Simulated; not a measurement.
IrRu: equation of state with PBE

Crystal: IrRu.

```
Ru Ir
1.0
     2.75769    0.00000    0.00000
     0.00000    2.75769    0.00000
     0.00000    0.00000    3.89974
Ru Ir
1 1
Direct
  0.00000 0.00000 0.00000
  0.50000 0.50000 0.50000
```

The cell was built by a generator and needn't be a form met in nature.

```json
{
 "Program": "unnamed code",
 "Task": "equation of state",
 "Functional": "PBE",
 "Potentials or basis": "all-electron LAPW, scalar-relativistic",
 "Basis error allowed": "0.0005 eV/atom",
 "k mesh": "10 × 10 × 7",
 "Occupations": "fermi-dirac, width 0.05 eV",
 "Spin": "no spin polarisation"
}
```

The equilibrium volume is 14.12 Å³/atom, the bulk modulus at fixed shape and positions is 331 GPa and the pressure derivative of the bulk modulus is 5.1.

Energy against volume, from the lowest point:
```
volume (Å³/atom)  energy (meV/atom)
          13.939               1.56
          14.235               0.00
          14.532              10.70
          14.828              32.20
          15.125              63.19
          15.422             102.55
          15.718             149.22
```

All runs of the series together: 5.4 min on 1 thread of Arm Neoverse V1 (shared host).

Caveat: the cell was scaled at fixed shape and fractional positions, which overstates the stiffness of a crystal with free parameters, most of all of layers and chains. The run has no spin-orbit coupling, so splittings on Ir are missing.
